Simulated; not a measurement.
# LiTa: what a guessed cell relaxes into

Where does this trial cell of LiTa go when cell and atoms are let free?

Method: DFT PBE, scalar-relativistic, plane waves, PAW.

## 1. The system as given

Symmetry: Fm-3m, No. 225, cubic system. The conventional cell has a = 4.493 Å, b = 4.493 Å, c = 4.493 Å, α = 90.00°, β = 90.00°, γ = 90.00°. Li (site symmetry m-3m) is surrounded by 6 Ta at 2.25 Å. Ta (site symmetry m-3m) is surrounded by 6 Li at 2.25 Å.

Coordinates:

```cif
data_structure
_symmetry_space_group_name_H-M 'P 1'
_symmetry_Int_Tables_number 1
_cell_length_a 3.1769
_cell_length_b 3.1769
_cell_length_c 3.1769
_cell_angle_alpha 60.000
_cell_angle_beta 60.000
_cell_angle_gamma 60.000
_cell_volume 22.67
loop_
_atom_site_label
_atom_site_type_symbol
_atom_site_fract_x
_atom_site_fract_y
_atom_site_fract_z
_atom_site_occupancy
Li1 Li 0.50000 0.50000 0.50000 1
Ta1 Ta 0.00000 0.00000 0.00000 1
```

A structure generator made this guess: species swapped into a database cell of HgTe (Fm-3m, No. 225), with Ta on the Hg sites and Li on the Te sites. The dimensions are guesses.

## 2. Probe: one point on a coarse mesh

The input, input.yaml:

```yaml
crystal:
  lattice:
    - [0.0, 2.24639465, 2.24639465]
    - [2.24639465, 0.0, 2.24639465]
    - [2.24639465, 2.24639465, 0.0]
  atoms:
    - { symbol: Li, position: [0.5, 0.5, 0.5] }
    - { symbol: Ta, position: [0.0, 0.0, 0.0] }
basis:
  ecutwfc: 420
kpoints:
  mp_grid: { grid: [6, 6, 6] }
hamiltonian:
  xc: pbe
scf:
  occupations: { method: gaussian, width: 0.1 }
  lower_state_search: "off"
output:
  forces: true
  stress: true
  eigenvalues: true
```

The run is started by

```
$ dft run input.yaml --threads 1 --pin off --max-ram 2048MiB --backend cpu --events-out ev --progress --plain --runs-dir out
```

Output:

```text
Warning: RAYON_NUM_THREADS=1 ignored (pool sized by the plan → 1); use --threads N
Engine: dft, x86_64-unknown-linux-gnu
Pseudopotentials: kind: paw
Pseudopotential: Li, paw, valence charge 3, recommended cutoff 420 eV (normal), Li.paw
Pseudopotential: Ta, paw, valence charge 13, recommended cutoff 420 eV (normal), Ta.paw
Functional definition: PBE
  parameter kappa = 0.804
  parameter beta = 0.06672455060314922
  exchange = pbe_x(kappa = kappa, mu = beta*pi^2/3)
  correlation = pbe_c(beta = beta)
Crystal: 2 atoms, lattice volume = 22.672 Å³
Basis set: ecut = 420 eV, 459 PW (Γ), exchange–correlation on 48×48×48 points (8 copies of the dense FFT grid, shifted against one another)
Bands: 12, of which v1, the nominal top of the filled ones, is band 8 counted from 1 (7 counted from 0)
Symmetry: 48 space group operations
Space group: Fm-3m (ITA 225), of the structure as read, at distance tolerance 2.8e-5 Å
k-points: 16 of 216
Non-local potential: Li, projectors of the file, l = 0: 3, l = 1: 2, l = 2: 1
Non-local potential: Ta, projectors of the file, l = 0: 3, l = 1: 2, l = 2: 2, l = 3: 1
PAW form: soft (Blöchl's): semilocal exchange-correlation on the pseudo side does not see the compensation charge
PAW one-centre angular grid: Li, 110 points (default); XC on 64 Gauss nodes
PAW one-centre angular grid: Ta, 590 points (default); XC on 64 Gauss nodes
Initial density: superposition of atomic densities (neutral atoms: chi_scale 0, normalization atom), corrected by the library's trained network
Initial wavefunctions: pseudopotential atomic-orbital guess
Functional: x = pbe(κ = 0.804, μ = 0.2195149727645171), c = pbe(β = 0.06672455060314922)
SCF iter   1: F=—  HF=-10133.007439 eV  |F-HF|=—  |Δ(HF+E_count)|=         —  Δρ=1.78e-2  dr2=4.12e-2  ethr=1.77e-3  ⟨swp⟩=5.2  Hψ=1076  notcnv=0
preconditioner: auto → none  [metal: Δε(μ)=0.018 eV  Ē_g=6.241 eV  σ=0.100 eV  W_gap=0.10  n_scr=8 (ndim 8)  ℏωp=19.1 eV  f_vac=0.000  D(μ)=2.66/eV (n_scr^D=26)  sad-step TF]
SCF iter   2: F=—  HF=-10133.000516 eV  |F-HF|=—  |Δ(HF+E_count)|=   6.92e-3  Δρ=1.07e-2  dr2=1.63e-2  ethr=2.58e-4  ⟨swp⟩=1.0  Hψ=320  notcnv=0
SCF iter   3: F=—  HF=-10132.995945 eV  |F-HF|=—  |Δ(HF+E_count)|=   4.57e-3  Δρ=7.67e-4  dr2=9.12e-5  ethr=1.02e-4  ⟨swp⟩=2.0  Hψ=229  notcnv=0
SCF iter   4: F=—  HF=-10132.995915 eV  |F-HF|=—  |Δ(HF+E_count)|=   2.98e-5  Δρ=2.43e-4  dr2=8.26e-6  ethr=5.70e-7  ⟨swp⟩=2.8  Hψ=307  notcnv=0
SCF iter   5: F=—  HF=-10132.995912 eV  |F-HF|=—  |Δ(HF+E_count)|=   2.89e-6  Δρ=4.97e-5  dr2=2.64e-7  ethr=5.16e-8  ⟨swp⟩=2.5  Hψ=298  notcnv=0
SCF iter   6: F=-10132.995912 eV  HF=-10132.995912 eV  |F-HF|=2.75e-9  |Δ(HF+E_count)|=   5.55e-8  Δρ=7.99e-6  dr2=6.33e-9  ethr=6.25e-10  ⟨swp⟩=5.0  Hψ=761  notcnv=0
SCF 1 converged in 6 iterations: F = -10132.995912 eV  dr2 = 6.33e-9
SCF converged after 6 iterations
Free energy (F): -10132.995912 eV
Harris-Foulkes:  -10132.995912 eV  (|F-HF|=2.75e-9)
Internal energy: -10132.982506 eV  (E = F + TS)
E sigma→0 (E₀):  -10132.989209 eV
Entropy (-TS):   -0.013407 eV (-6.703 meV/atom)
Fermi energy:    16.984254 eV
--- Per-component energies (eV) ---
  E_band       = -166.471743
  E_kinetic    = 399.289217
  E_local      = -641.711605  (includes V_loc(G=0)·N_el)
  E_nonlocal   = -15.731198
  E_hartree    = 219.825266
  E_xc         = -232.020244
  E_vxc        = -221.681657  (∫ρ·V_xc dr)
  E_paw        = -8418.588259  (= ΣΔE_a)
  E_vpaw       = -126.288307  (= ΣTr[D̂ρ^β])
  E_aug_tail   = 0.000112  (compensation charges beyond the density's cutoff)
  E_ewald      = -1444.045794
  E_smearing   = -0.013407  (= −TS)
  E_closure    = 0.000000  (closes the sum)
  Σ components = -10132.995912   (vs F -10132.995912, Δ=0.00e0)
--- Forces (eV/Å), atoms counted from 1 ---
  atom   1  Li     0.00000000    -0.00000000    -0.00000000
  atom   2  Ta    -0.00000000     0.00000000    -0.00000000
  max |Σ_I F_I| component: 4.47e-30 eV/Å
--- Stress (GPa, compression-positive) ---
       53.225244       0.000000       0.000000
       -0.000000      53.225244      -0.000000
        0.000000       0.000000      53.225244
  P = ⅓ Tr σ = 53.2252 GPa (532.252 kbar)
--- Band table (eV; the first three rows and the last of 16) ---
  k-point 0: bands = ["-50.0462", "-28.2537", "-16.3960", "-16.3960", "-16.3960", "10.2137", "17.2422", "17.2422", "17.2422", "19.3318", "19.3318", "26.8491"]
  k-point 1: bands = ["-50.0352", "-28.2620", "-16.5225", "-16.4159", "-16.4159", "10.8453", "16.5173", "17.3815", "17.3815", "18.9077", "18.9077", "27.2627"]
  k-point 2: bands = ["-50.0133", "-28.2787", "-16.7675", "-16.4551", "-16.4551", "11.6865", "16.4842", "16.4842", "16.7171", "20.2602", "20.2602", "26.5387"]
  k-point 15: bands = ["-49.9891", "-28.2604", "-16.8868", "-16.7111", "-16.5926", "14.5793", "15.4208", "15.9752", "17.9289", "22.4716", "23.3468", "23.4259"]
```

Wall time 1.3 s (1 thread of Intel Xeon 6975P-C (Granite Rapids), shared host); peak memory 0.33 GiB.

From the probe: pressure 53.2 GPa, largest force 0.00 eV/Å, gap on this mesh none (metal). A guess like this is first relaxed loosely on the coarse mesh.

## 3. Coarse relaxation

input.yaml: that of step 2 with these lines changed.

```diff
@@ -21 +21,6 @@
   eigenvalues: true
+relax:
+  adjacent_minimum: "off"
+  f_tol: 0.04
+  max_steps: 70
+  cell: { stress_tol: 0.4 }
```

The run is started by

```
$ dft run input.yaml --threads 1 --pin off --max-ram 2048MiB --backend cpu --events-out ev --progress --plain --runs-dir out
```

Output:

```text
Warning: RAYON_NUM_THREADS=1 ignored (pool sized by the plan → 1); use --threads N
[... 9 set-up lines as earlier in the session ...]
Crystal: 2 atoms, lattice volume = 22.672 Å³
Basis set: ecut = 420 eV, 459 PW (Γ), exchange–correlation on 48×48×48 points (8 copies of the dense FFT grid, shifted against one another)
Bands: 12, of which v1, the nominal top of the filled ones, is band 8 counted from 1 (7 counted from 0)
[... 2 set-up lines as earlier in the session ...]
k-points: 16 of 216
[... 8 set-up lines as earlier in the session ...]
SCF iter   1: F=—  HF=-10133.007439 eV  |F-HF|=—  |Δ(HF+E_count)|=         —  Δρ=1.78e-2  dr2=4.12e-2  ethr=1.77e-3  ⟨swp⟩=5.2  Hψ=1076  notcnv=0
preconditioner: auto → none  [metal: Δε(μ)=0.018 eV  Ē_g=6.241 eV  σ=0.100 eV  W_gap=0.10  n_scr=8 (ndim 8)  ℏωp=19.1 eV  f_vac=0.000  D(μ)=2.66/eV (n_scr^D=26)  sad-step TF]
SCF iter   2: F=—  HF=-10133.000516 eV  |F-HF|=—  |Δ(HF+E_count)|=   6.92e-3  Δρ=1.07e-2  dr2=1.63e-2  ethr=2.58e-4  ⟨swp⟩=1.0  Hψ=320  notcnv=0
SCF iter   3: F=—  HF=-10132.995945 eV  |F-HF|=—  |Δ(HF+E_count)|=   4.57e-3  Δρ=7.67e-4  dr2=9.12e-5  ethr=1.02e-4  ⟨swp⟩=2.0  Hψ=229  notcnv=0
SCF iter   4: F=—  HF=-10132.995915 eV  |F-HF|=—  |Δ(HF+E_count)|=   2.98e-5  Δρ=2.43e-4  dr2=8.26e-6  ethr=5.70e-7  ⟨swp⟩=2.8  Hψ=307  notcnv=0
SCF iter   5: F=—  HF=-10132.995912 eV  |F-HF|=—  |Δ(HF+E_count)|=   2.89e-6  Δρ=4.97e-5  dr2=2.64e-7  ethr=5.16e-8  ⟨swp⟩=2.5  Hψ=298  notcnv=0
SCF iter   6: F=-10132.995912 eV  HF=-10132.995912 eV  |F-HF|=2.75e-9  |Δ(HF+E_count)|=   5.55e-8  Δρ=7.99e-6  dr2=6.33e-9  ethr=6.25e-10  ⟨swp⟩=5.0  Hψ=761  notcnv=0
SCF 1 converged in 6 iterations: F = -10132.995912 eV  dr2 = 6.33e-9
relax step   1: F+E_penalty+E_count = -10132.99591235 eV  Δ(F+E_penalty+E_count) = +0.000e0 eV  max|allowed force component| = 2.958e-30 eV/Å  Δτ_max = 0.0000 Å  P = +53.225 GPa  Ω = 22.672 Å³  (6 SCF iters, dr2 threshold 1.00e-7 eV, accepted)
Crystal: 2 atoms, lattice volume = 26.152 Å³
Basis set: ecut = 420 eV, 531 PW (Γ), exchange–correlation on 48×48×48 points (8 copies of the dense FFT grid, shifted against one another)
Initial density: handed on by an earlier stage of this run
Initial wavefunctions: those handed on with the density
iter 1 solved again at ethr=5.81e-5 eV; its pass at ethr=3.10e-3 eV (dr2=9.30e-3 eV) is discarded
SCF iter   1: F=—  HF=-10133.798784 eV  |F-HF|=—  |Δ(HF+E_count)|=         —  Δρ=5.78e-3  dr2=8.24e-3  ethr=5.81e-5  ⟨swp⟩=1.0  Hψ=1339  notcnv=0
preconditioner: auto → none  [insulator: Δε(μ)=0.123 eV  Ē_g=5.486 eV  σ=0.100 eV  W_gap=0.61  n_scr=8 (ndim 8)  ℏωp=17.8 eV  f_vac=0.000  D(μ)=2.89/eV (n_scr^D=50)  ε∞_Penn≈11.5]
SCF iter   2: F=—  HF=-10133.796843 eV  |F-HF|=—  |Δ(HF+E_count)|=   1.94e-3  Δρ=2.15e-3  dr2=4.56e-4  ethr=5.15e-5  ⟨swp⟩=2.2  Hψ=253  notcnv=0
SCF iter   3: F=—  HF=-10133.796931 eV  |F-HF|=—  |Δ(HF+E_count)|=   8.83e-5  Δρ=7.77e-4  dr2=6.44e-5  ethr=2.85e-6  ⟨swp⟩=2.5  Hψ=290  notcnv=0
SCF iter   4: F=—  HF=-10133.796955 eV  |F-HF|=—  |Δ(HF+E_count)|=   2.37e-5  Δρ=6.76e-5  dr2=4.98e-7  ethr=4.03e-7  ⟨swp⟩=2.0  Hψ=300  notcnv=0
SCF iter   5: F=-10133.796955 eV  HF=-10133.796955 eV  |F-HF|=4.62e-10  |Δ(HF+E_count)|=   1.40e-7  Δρ=3.53e-6  dr2=9.77e-10  ethr=1.25e-9  ⟨swp⟩=5.6  Hψ=922  notcnv=0
SCF 2 converged in 5 iterations: F = -10133.796955 eV  dr2 = 9.77e-10
relax step   2: F+E_penalty+E_count = -10133.79695527 eV  Δ(F+E_penalty+E_count) = -8.010e-1 eV  max|allowed force component| = 1.512e-30 eV/Å  Δτ_max = 0.0000 Å  P = +24.009 GPa  Ω = 26.152 Å³  energy of the carried Pulay correction = -1.069e-3 eV  (5 SCF iters, dr2 threshold 2.00e-7 eV, accepted)
Crystal: 2 atoms, lattice volume = 29.910 Å³
Basis set: ecut = 420 eV, 561 PW (Γ), exchange–correlation on 48×48×48 points (8 copies of the dense FFT grid, shifted against one another)
iter 1 solved again at ethr=1.33e-5 eV; its pass at ethr=3.10e-3 eV (dr2=2.13e-3 eV) is discarded
SCF iter   1: F=—  HF=-10134.113431 eV  |F-HF|=—  |Δ(HF+E_count)|=         —  Δρ=3.22e-3  dr2=1.94e-3  ethr=1.33e-5  ⟨swp⟩=2.1  Hψ=1459  notcnv=0
preconditioner: auto → none  [insulator: Δε(μ)=0.102 eV  Ē_g=4.777 eV  σ=0.100 eV  W_gap=0.52  n_scr=8 (ndim 8)  ℏωp=16.6 eV  f_vac=0.000  D(μ)=2.29/eV (n_scr^D=26)  ε∞_Penn≈13.1]
SCF iter   2: F=—  HF=-10134.113462 eV  |F-HF|=—  |Δ(HF+E_count)|=   3.14e-5  Δρ=1.62e-3  dr2=4.34e-4  ethr=1.21e-5  ⟨swp⟩=1.0  Hψ=192  notcnv=0
SCF iter   3: F=—  HF=-10134.113507 eV  |F-HF|=—  |Δ(HF+E_count)|=   4.47e-5  Δρ=2.00e-4  dr2=1.22e-5  ethr=2.71e-6  ⟨swp⟩=2.4  Hψ=295  notcnv=0
SCF iter   4: F=—  HF=-10134.113504 eV  |F-HF|=—  |Δ(HF+E_count)|=   2.87e-6  Δρ=4.79e-5  dr2=3.87e-7  ethr=7.61e-8  ⟨swp⟩=2.2  Hψ=294  notcnv=0
SCF iter   5: F=-10134.113504 eV  HF=-10134.113504 eV  |F-HF|=7.35e-9  |Δ(HF+E_count)|=   4.85e-8  Δρ=5.20e-6  dr2=8.55e-9  ethr=1.25e-9  ⟨swp⟩=5.4  Hψ=943  notcnv=0
SCF 3 converged in 5 iterations: F = -10134.113504 eV  dr2 = 8.55e-9
relax step   3: F+E_penalty+E_count = -10134.11350409 eV  Δ(F+E_penalty+E_count) = -3.165e-1 eV  max|allowed force component| = 1.841e-30 eV/Å  Δτ_max = 0.0000 Å  P = +4.720 GPa  Ω = 29.910 Å³  energy of the carried Pulay correction = -2.066e-3 eV  (5 SCF iters, dr2 threshold 2.00e-7 eV, accepted)
Crystal: 2 atoms, lattice volume = 31.623 Å³
Basis set: ecut = 420 eV, 609 PW (Γ), exchange–correlation on 48×48×48 points (8 copies of the dense FFT grid, shifted against one another)
iter 1 solved again at ethr=2.79e-6 eV; its pass at ethr=3.10e-3 eV (dr2=4.46e-4 eV) is discarded
SCF iter   1: F=—  HF=-10134.131803 eV  |F-HF|=—  |Δ(HF+E_count)|=         —  Δρ=1.39e-3  dr2=4.71e-4  ethr=2.79e-6  ⟨swp⟩=1.8  Hψ=1396  notcnv=0
preconditioner: auto → none  [metal: Δε(μ)=0.094 eV  Ē_g=4.504 eV  σ=0.100 eV  W_gap=0.49  n_scr=8 (ndim 8)  ℏωp=16.2 eV  f_vac=0.000  D(μ)=2.44/eV (n_scr^D=26)]
SCF iter   2: F=—  HF=-10134.131712 eV  |F-HF|=—  |Δ(HF+E_count)|=   9.11e-5  Δρ=6.83e-4  dr2=8.29e-5  ethr=2.79e-6  ⟨swp⟩=2.1  Hψ=237  notcnv=0
SCF iter   3: F=—  HF=-10134.131701 eV  |F-HF|=—  |Δ(HF+E_count)|=   1.07e-5  Δρ=1.50e-4  dr2=7.26e-6  ethr=5.18e-7  ⟨swp⟩=2.6  Hψ=279  notcnv=0
SCF iter   4: F=-10134.131700 eV  HF=-10134.131700 eV  |F-HF|=2.77e-8  |Δ(HF+E_count)|=   1.50e-6  Δρ=2.21e-5  dr2=5.23e-8  ethr=1.25e-9  ⟨swp⟩=4.1  Hψ=964  notcnv=0
SCF 4 converged in 4 iterations: F = -10134.131700 eV  dr2 = 5.23e-8
relax step   4: F+E_penalty+E_count = -10134.13169997 eV  Δ(F+E_penalty+E_count) = -1.820e-2 eV  max|allowed force component| = 2.991e-30 eV/Å  Δτ_max = 0.0000 Å  P = -0.972 GPa  Ω = 31.623 Å³  energy of the carried Pulay correction = -2.476e-3 eV  (4 SCF iters, dr2 threshold 2.00e-7 eV, accepted)
Crystal: 2 atoms, lattice volume = 31.291 Å³
iter 1 solved again at ethr=1.09e-7 eV; its pass at ethr=3.10e-3 eV (dr2=1.75e-5 eV) is discarded
SCF iter   1: F=—  HF=-10134.132797 eV  |F-HF|=—  |Δ(HF+E_count)|=         —  Δρ=2.58e-4  dr2=1.79e-5  ethr=1.09e-7  ⟨swp⟩=2.9  Hψ=1326  notcnv=0
preconditioner: auto → none  [metal: Δε(μ)=0.094 eV  Ē_g=4.558 eV  σ=0.100 eV  W_gap=0.49  n_scr=8 (ndim 8)  ℏωp=16.3 eV  f_vac=0.000  D(μ)=2.40/eV (n_scr^D=26)]
SCF iter   2: F=—  HF=-10134.132785 eV  |F-HF|=—  |Δ(HF+E_count)|=   1.18e-5  Δρ=1.23e-4  dr2=2.73e-6  ethr=1.09e-7  ⟨swp⟩=2.1  Hψ=242  notcnv=0
SCF iter   3: F=—  HF=-10134.132784 eV  |F-HF|=—  |Δ(HF+E_count)|=   6.21e-7  Δρ=3.07e-5  dr2=2.71e-7  ethr=1.70e-8  ⟨swp⟩=2.1  Hψ=297  notcnv=0
SCF iter   4: F=-10134.132784 eV  HF=-10134.132784 eV  |F-HF|=9.11e-10  |Δ(HF+E_count)|=   6.28e-8  Δρ=3.97e-6  dr2=1.54e-9  ethr=1.25e-9  ⟨swp⟩=5.4  Hψ=807  notcnv=0
SCF 5 converged in 4 iterations: F = -10134.132784 eV  dr2 = 1.54e-9
relax step   5: F+E_penalty+E_count = -10134.13278439 eV  Δ(F+E_penalty+E_count) = -1.084e-3 eV  max|allowed force component| = 3.944e-30 eV/Å  Δτ_max = 0.0000 Å  P = +0.009 GPa  Ω = 31.291 Å³  energy of the carried Pulay correction = -2.399e-3 eV  (4 SCF iters, dr2 threshold 2.00e-7 eV, accepted)
Initial wavefunctions: pseudopotential atomic-orbital guess (no wavefunctions were taken with the density)
iter 1 solved again at ethr=2.40e-7 eV; its pass at ethr=3.10e-3 eV (dr2=3.83e-5 eV) is discarded
SCF iter   1: F=—  HF=-10134.136875 eV  |F-HF|=—  |Δ(HF+E_count)|=         —  Δρ=1.08e-3  dr2=2.11e-5  ethr=2.40e-7  ⟨swp⟩=2.6  Hψ=1504  notcnv=0
preconditioner: auto → none  [metal: Δε(μ)=0.094 eV  Ē_g=4.557 eV  σ=0.100 eV  W_gap=0.49  n_scr=8 (ndim 8)  ℏωp=16.3 eV  f_vac=0.000  D(μ)=2.40/eV (n_scr^D=26)]
SCF iter   2: F=—  HF=-10134.137400 eV  |F-HF|=—  |Δ(HF+E_count)|=   5.25e-4  Δρ=5.34e-4  dr2=4.62e-6  ethr=1.32e-7  ⟨swp⟩=1.8  Hψ=266  notcnv=0
SCF iter   3: F=—  HF=-10134.137579 eV  |F-HF|=—  |Δ(HF+E_count)|=   1.79e-4  Δρ=2.55e-5  dr2=3.23e-8  ethr=2.89e-8  ⟨swp⟩=2.1  Hψ=285  notcnv=0
SCF iter   4: F=—  HF=-10134.137576 eV  |F-HF|=—  |Δ(HF+E_count)|=   3.17e-6  Δρ=5.78e-6  dr2=1.14e-8  ethr=8.00e-12  ⟨swp⟩=5.8  Hψ=809  notcnv=0
SCF iter   5: F=-10134.137576 eV  HF=-10134.137576 eV  |F-HF|=1.20e-10  |Δ(HF+E_count)|=   3.69e-9  Δρ=7.63e-7  dr2=4.92e-11  ethr=8.00e-12  ⟨swp⟩=3.0  Hψ=715  notcnv=0
SCF 6 converged in 5 iterations: F = -10134.137576 eV  dr2 = 4.92e-11
relax step   6: F+E_penalty+E_count = -10134.13757555 eV  Δ(F+E_penalty+E_count) = -4.791e-3 eV  max|allowed force component| = 2.699e-30 eV/Å  Δτ_max = 0.0000 Å  P = +0.083 GPa  Ω = 31.291 Å³  stress off target by 8.30e-2 GPa  SCF on the basis re-selected at this cell (its energy is not comparable with the rows above)  (5 SCF iters)
basis re-selected at this cell: Δ(F+E_penalty+E_count) = -4.791e-3 eV, ΔP = +0.074 GPa vs the last step (what re-selecting the basis moved, of the pressure what is left beyond the Pulay correction that the steps carried, after the strain that the cell walked since its last selection, with what the two solves' SCF thresholds leave and, on support functions, any second-order correction that the steps lacked; it is no measure of the basis error at this ecutwfc). This SCF's stress stands 8.30e-2 GPa from its target on what of the cell is left free (relax.cell.stress_tol is 4.00e-1 GPa) and its largest allowed force component is 2.70e-30 eV/Å (relax.f_tol is 4.00e-2 eV/Å): within both
SCF converged after 5 iterations
Free energy (F): -10134.137576 eV
Harris-Foulkes:  -10134.137576 eV  (|F-HF|=1.20e-10)
Internal energy: -10134.125579 eV  (E = F + TS)
E sigma→0 (E₀):  -10134.131577 eV
Entropy (-TS):   -0.011996 eV (-5.998 meV/atom)
Fermi energy:    11.548546 eV
--- Per-component energies (eV) ---
  E_band       = -255.536236
  E_kinetic    = 386.233333
  E_local      = -837.028072  (includes V_loc(G=0)·N_el)
  E_nonlocal   = -19.090961
  E_hartree    = 277.000209
  E_xc         = -227.389982
  E_vxc        = -215.474415  (∫ρ·V_xc dr)
  E_paw        = -8416.863281  (= ΣΔE_a)
  E_vpaw       = -124.176777  (= ΣTr[D̂ρ^β])
  E_aug_tail   = 0.000144  (compensation charges beyond the density's cutoff)
  E_ewald      = -1296.986970
  E_smearing   = -0.011996  (= −TS)
  E_closure    = 0.000000  (closes the sum)
  Σ components = -10134.137576   (vs F -10134.137576, Δ=0.00e0)
--- Forces (eV/Å), atoms counted from 1 ---
  atom   1  Li     0.00000000    -0.00000000     0.00000000
  atom   2  Ta    -0.00000000     0.00000000    -0.00000000
  max |Σ_I F_I| component: 5.12e-30 eV/Å
--- Stress (GPa, compression-positive) ---
        0.083006       0.000000       0.000000
        0.000000       0.083006      -0.000000
        0.000000      -0.000000       0.083006
  P = ⅓ Tr σ = 0.0830 GPa (0.830 kbar)
--- Band table (eV; the first three rows and the last of 16) ---
  k-point 0: bands = ["-56.3621", "-32.9825", "-22.7286", "-22.7286", "-22.7286", "5.5366", "11.9561", "11.9561", "11.9561", "13.2069", "13.2069", "20.2159"]
  k-point 1: bands = ["-56.3601", "-32.9834", "-22.7676", "-22.7348", "-22.7348", "6.0621", "11.4467", "12.0430", "12.0430", "12.9981", "12.9981", "20.0442"]
  k-point 2: bands = ["-56.3562", "-32.9853", "-22.8447", "-22.7473", "-22.7473", "7.1508", "11.1314", "11.4361", "11.4361", "13.8780", "13.8780", "18.0606"]
  k-point 15: bands = ["-56.3517", "-32.9807", "-22.8709", "-22.8210", "-22.7906", "10.0521", "10.1644", "10.7145", "12.2038", "15.2001", "15.6624", "15.9234"]
--- Relaxed structure (5 steps of the walk, 5 accepted, 1 SCFs on fresh bases) ---
  F+E_penalty+E_count = -10134.13757555 eV   max|allowed force component| = 2.699e-30 eV/Å   (the final SCF, on the basis selected at the relaxed cell)
  cell:  # Å, volume = 31.2913 Å³
    - [-2.7494110131963293e-33, 2.501102032567395, 2.501102032567395]
    - [2.501102032567395, -8.510863457515129e-34, 2.501102032567395]
    - [2.501102032567395, 2.501102032567395, -1.3036987037291305e-35]
  atoms:
    - { symbol: Li, position: [0.5, 0.5, 0.5] }
    - { symbol: Ta, position: [-3.125728415047191e-36, 2.679195784326468e-36, 6.251456830093062e-36] }
```

Wall time 1.8 s (1 thread of Intel Xeon 6975P-C (Granite Rapids), shared host); peak memory 0.35 GiB.

Relaxation path:

| step | energy from step 1 (eV/cell) | largest force component (eV/Å) | pressure (GPa) | volume (Å³) |
| --- | --- | --- | --- | --- |
| 1 | 0.0000 | 0.0000 | 53.23 | 22.67 |
| 2 | -0.8010 | 0.0000 | 24.01 | 26.15 |
| 3 | -1.1176 | 0.0000 | 4.72 | 29.91 |
| 4 | -1.1358 | 0.0000 | -0.97 | 31.62 |
| 5 | -1.1369 | 0.0000 | 0.01 | 31.29 |
| 6 | -1.1417 | 0.0000 | 0.08 | 31.29 |

Step 1 is the start. Step 6 repeats the geometry before it on a plane-wave basis chosen anew for that cell, so its energy need not be comparable with the rows above.

Lengths and angles in the start's conventional setting:

|  | before | after | change |
| --- | --- | --- | --- |
| a (Å) | 4.493 | 5.002 | +11.3 % |
| b (Å) | 4.493 | 5.002 | +11.3 % |
| c (Å) | 4.493 | 5.002 | +11.3 % |
| volume (Å³/atom) | 11.34 | 15.65 | +38.0 % |
| shortest distance (Å) | 2.246 | 2.501 | +11.3 % |
| space group (0.01 Å) | Fm-3m | Fm-3m | same |

The run keeps the 48 symmetry operations of the start, so it could not have lowered the symmetry.

[end of part 1 of 2]
